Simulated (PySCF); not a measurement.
# doublet C6H7N+ at 6 levels

Aim: a comparison of 6 runs (U-r2SCAN/6-31G*, U-revPBE/6-31G*, UB3LYP/6-31G*, UM06-L/6-31G*, UPBE/6-31G*, UPBE0/6-31G*) of doublet C6H7N+. Input form: a Python script.

The calculation is run with PySCF 2.14.0.

1 further run of the same task is left out (set aside as unsound or not needed).

### 1 The molecule

The species is C6H7N+ (14 atoms), meant as a doublet with charge +1. SMILES of the parent species: `C=C1CC(C#N)C1`. Geometry: relaxed at GFN2-xTB. That shape belongs to the parent species and isn't relaxed for this state.

Bond lengths: C1–C2 1.315 Å, C2–C3 1.506 Å, C3–C4 1.550 Å, C4–C5 1.434 Å, C5–N6 1.144 Å, C2–C7 1.506 Å, C4–C7 1.550 Å, C1–H8 1.077 Å, C1–H9 1.077 Å, C3–H10 1.090 Å, C3–H11 1.089 Å, C4–H12 1.092 Å, C7–H13 1.090 Å, C7–H14 1.089 Å. Some angles: C1–C2–C3 133.6°, C1–C2–C7 133.6°, C3–C2–C7 92.9°, C2–C3–C4 88.8°, C3–C4–C5 114.7°, C3–C4–C7 89.5°, C5–C4–C7 114.6°, C4–C5–N6 178.3°, C2–C7–C4 88.8°, C2–C1–H8 121.6°.

### 2 The energy at U-r2SCAN/6-31G(d) (spherical functions) (run 1)

The input, job.py:

```python
from pyscf import gto, dft

molecule = gto.M(
    atom=[
    ('C', (-0.541660, -1.501700, 1.562780)),
    ('C', (-0.294760, -0.595930, 0.641350)),
    ('C', (0.091640, 0.858310, 0.692870)),
    ('C', (0.009230, 0.900550, -0.854160)),
    ('C', (1.234040, 1.255000, -1.509750)),
    ('N', (2.226930, 1.512520, -2.016350)),
    ('C', (-0.312030, -0.615770, -0.864010)),
    ('H', (-0.817350, -2.509890, 1.303540)),
    ('H', (-0.477280, -1.271140, 2.612650)),
    ('H', (1.090960, 1.040290, 1.088920)),
    ('H', (-0.612820, 1.511020, 1.206650)),
    ('H', (-0.799480, 1.526490, -1.236950)),
    ('H', (0.469320, -1.231260, -1.310400)),
    ('H', (-1.266760, -0.878480, -1.317140)),
],
    basis='6-31g*',
    spin=1,
    verbose=4,
    max_memory=1860,
    charge=1,
)

myscf = dft.UKS(molecule, xc='r2scan')
myscf.grids.level = 5
myscf.conv_tol = 1e-10
myscf.kernel()
if not myscf.converged:
    myscf = myscf.newton().run(myscf.mo_coeff, myscf.mo_occ)

e_final = myscf.e_tot
print(f'total energy: {e_final:.8f} hartree')
```

On the command line:

```console
$ OMP_NUM_THREADS=1 python job.py
```

Output:

```text
PySCF version 2.14.0

[... 85 lines left out ...]
WARN: beta  nocc = 24  HOMO -0.449610840837487 >= LUMO -0.449458429225194
[... 64 lines left out ...]
SCF not converged.
[... 60 lines left out ...]
converged SCF energy = -286.999933736449  <S^2> = 0.75389385  2S+1 = 2.0038901
total energy: -286.99993374 hartree
```

It took 6.9 min on 1 thread of Arm Neoverse V2, shared host; peak memory 1.4 GiB.

### 3 A single-point energy at U-revPBE/6-31G(d) (spherical functions) (run 2)

The input, job.py:

```python
from pyscf import gto, dft

mol = gto.Mole()
mol.atom = [
    ('C', (-0.541660, -1.501700, 1.562780)),
    ('C', (-0.294760, -0.595930, 0.641350)),
    ('C', (0.091640, 0.858310, 0.692870)),
    ('C', (0.009230, 0.900550, -0.854160)),
    ('C', (1.234040, 1.255000, -1.509750)),
    ('N', (2.226930, 1.512520, -2.016350)),
    ('C', (-0.312030, -0.615770, -0.864010)),
    ('H', (-0.817350, -2.509890, 1.303540)),
    ('H', (-0.477280, -1.271140, 2.612650)),
    ('H', (1.090960, 1.040290, 1.088920)),
    ('H', (-0.612820, 1.511020, 1.206650)),
    ('H', (-0.799480, 1.526490, -1.236950)),
    ('H', (0.469320, -1.231260, -1.310400)),
    ('H', (-1.266760, -0.878480, -1.317140)),
]
mol.spin = 1
mol.charge = 1
mol.max_memory = 1860
mol.verbose = 3
mol.basis = '6-31g*'
mol.build()

ks = dft.UKS(mol)
ks.xc = 'revpbe'
ks.grids.level = 5
ks.conv_tol = 1e-10
ks.kernel()
if not ks.converged:
    ks = ks.newton().run(ks.mo_coeff, ks.mo_occ)

energy = ks.e_tot
print('E(%s) = %.9f' % ('REVPBE', energy))
```

On the command line:

```console
$ OMP_NUM_THREADS=1 python job.py
```

Output:

```text
WARN: HOMO -0.449125333559658 >= LUMO -0.448917457771888

WARN: HOMO -0.449498538106707 >= LUMO -0.449271076339276

WARN: HOMO -0.449933116841151 >= LUMO -0.449413760453576

WARN: HOMO -0.450846205823896 >= LUMO -0.450659884778826

WARN: HOMO -0.450937904714649 >= LUMO -0.450253723530722

SCF not converged.
SCF energy = -287.104174147713 after 50 cycles  <S^2> = 0.75230148  2S+1 = 2.0023002
converged SCF energy = -287.104174150166  <S^2> = 0.75230207  2S+1 = 2.0023007
E(REVPBE) = -287.104174150
```

It took 3.4 min on 1 thread of Arm Neoverse V2, shared host; peak memory 1.1 GiB.

Runs 3 to 4 aren't shown in full; the table further down has their settings and results.

### 4 A single-point energy at UPBE/6-31G(d) (spherical functions) (run 5)

The input, mol.xyz:

```xyz
14
C6H7N
C     -0.541660    -1.501700     1.562780
C     -0.294760    -0.595930     0.641350
C      0.091640     0.858310     0.692870
C      0.009230     0.900550    -0.854160
C      1.234040     1.255000    -1.509750
N      2.226930     1.512520    -2.016350
C     -0.312030    -0.615770    -0.864010
H     -0.817350    -2.509890     1.303540
H     -0.477280    -1.271140     2.612650
H      1.090960     1.040290     1.088920
H     -0.612820     1.511020     1.206650
H     -0.799480     1.526490    -1.236950
H      0.469320    -1.231260    -1.310400
H     -1.266760    -0.878480    -1.317140
```

The input, input.py:

```python
from pyscf import gto, dft

mol = gto.M(
    atom='mol.xyz',
    max_memory=1860,
    spin=1,
    verbose=4,
    basis='6-31g*',
    charge=1,
)

mf = dft.UKS(mol, xc='pbe')
mf.conv_tol = 1e-10
mf.grids.level = 5
mf.kernel()
if not mf.converged:
    mf = mf.newton().run(mf.mo_coeff, mf.mo_occ)

e_tot = mf.e_tot
print('Final energy', e_tot)
```

On the command line:

```console
$ OMP_NUM_THREADS=1 python input.py
```

Output:

```text
PySCF version 2.14.0

[... 91 lines left out ...]
WARN: beta  nocc = 24  HOMO -0.452135931694983 >= LUMO -0.451955233086192
[... 56 lines left out ...]
SCF not converged.
[... 60 lines left out ...]
converged SCF energy = -286.804395858367  <S^2> = 0.75209238  2S+1 = 2.0020913
Final energy -286.80439585836734
```

Wall time 2.9 min (1 thread of Arm Neoverse V2, shared host); peak memory 1.1 GiB.

### 5 A single-point energy at UPBE0/6-31G(d) (spherical functions) (run 6)

The input, input.py:

```python
from pyscf import gto, dft

mol = gto.M(
    atom='''
C     -0.541660    -1.501700     1.562780
C     -0.294760    -0.595930     0.641350
C      0.091640     0.858310     0.692870
C      0.009230     0.900550    -0.854160
C      1.234040     1.255000    -1.509750
N      2.226930     1.512520    -2.016350
C     -0.312030    -0.615770    -0.864010
H     -0.817350    -2.509890     1.303540
H     -0.477280    -1.271140     2.612650
H      1.090960     1.040290     1.088920
H     -0.612820     1.511020     1.206650
H     -0.799480     1.526490    -1.236950
H      0.469320    -1.231260    -1.310400
H     -1.266760    -0.878480    -1.317140
''',
    charge=1,
    max_memory=1860,
    spin=1,
    verbose=4,
    basis='6-31g*',
)

mf = dft.UKS(mol)
mf.xc = 'pbe0'
mf.conv_tol = 1e-10
mf.grids.level = 5
mf.kernel()
if not mf.converged:
    mf = mf.newton().run(mf.mo_coeff, mf.mo_occ)

etot = mf.e_tot
print('E(%s) = %.9f' % ('PBE0', etot))
```

On the command line:

```console
$ OMP_NUM_THREADS=1 python input.py
```

Output:

```text
PySCF version 2.14.0

[... 62 lines left out ...]
WARN: HOMO -0.30058910551828 >= LUMO -0.300589105518279
[... 5 lines left out ...]
WARN: HOMO -0.375171990767421 >= LUMO -0.374940795913619
[... 58 lines left out ...]
converged SCF energy = -286.832538628247  <S^2> = 0.7523768  2S+1 = 2.0023754
E(PBE0) = -286.832538628
```

Run time: 1.7 min. Hardware: 1 thread of Arm Neoverse V2, shared host; peak memory 0.64 GiB.

### 6 All runs side by side

| run | level | energy (Eh) | HOMO energy (eV) | LUMO energy (eV) | ⟨S²⟩ | wall time |
| --- | --- | --- | --- | --- | --- | --- |
| 1 | U-r2SCAN/6-31G* (spherical functions) | -286.999934 | -12.40 | -12.25 | 0.754 | 6.9 min |
| 2 | U-revPBE/6-31G* (spherical functions) | -287.104174 | -12.31 | -12.24 | 0.752 | 3.4 min |
| 3 | UB3LYP/6-31G* (spherical functions) | -287.175444 | -12.95 | -11.94 | 0.752 | 2 min |
| 4 | UM06-L/6-31G* (spherical functions) | -287.141519 | -12.44 | -12.28 | 0.754 | 4.4 min |
| 5 | UPBE/6-31G* (spherical functions) | -286.804396 | -12.38 | -12.30 | 0.752 | 2.9 min |
| 6 | UPBE0/6-31G* (spherical functions) | -286.832539 | -13.24 | -11.66 | 0.752 | 1.7 min |

### 7 Results

| quantity | value |
| --- | --- |
| run 6: total energy | -286.83254 Eh |
| run 6: HOMO energy (highest over α and β) | -13.24 eV |
| run 6: LUMO energy (lowest over α and β) | -11.66 eV |
| run 6: ⟨S²⟩ | 0.752 |

In words: Totals of different functionals can't be ranked against each other. All runs together took 21 min, the longest 6.9 min.
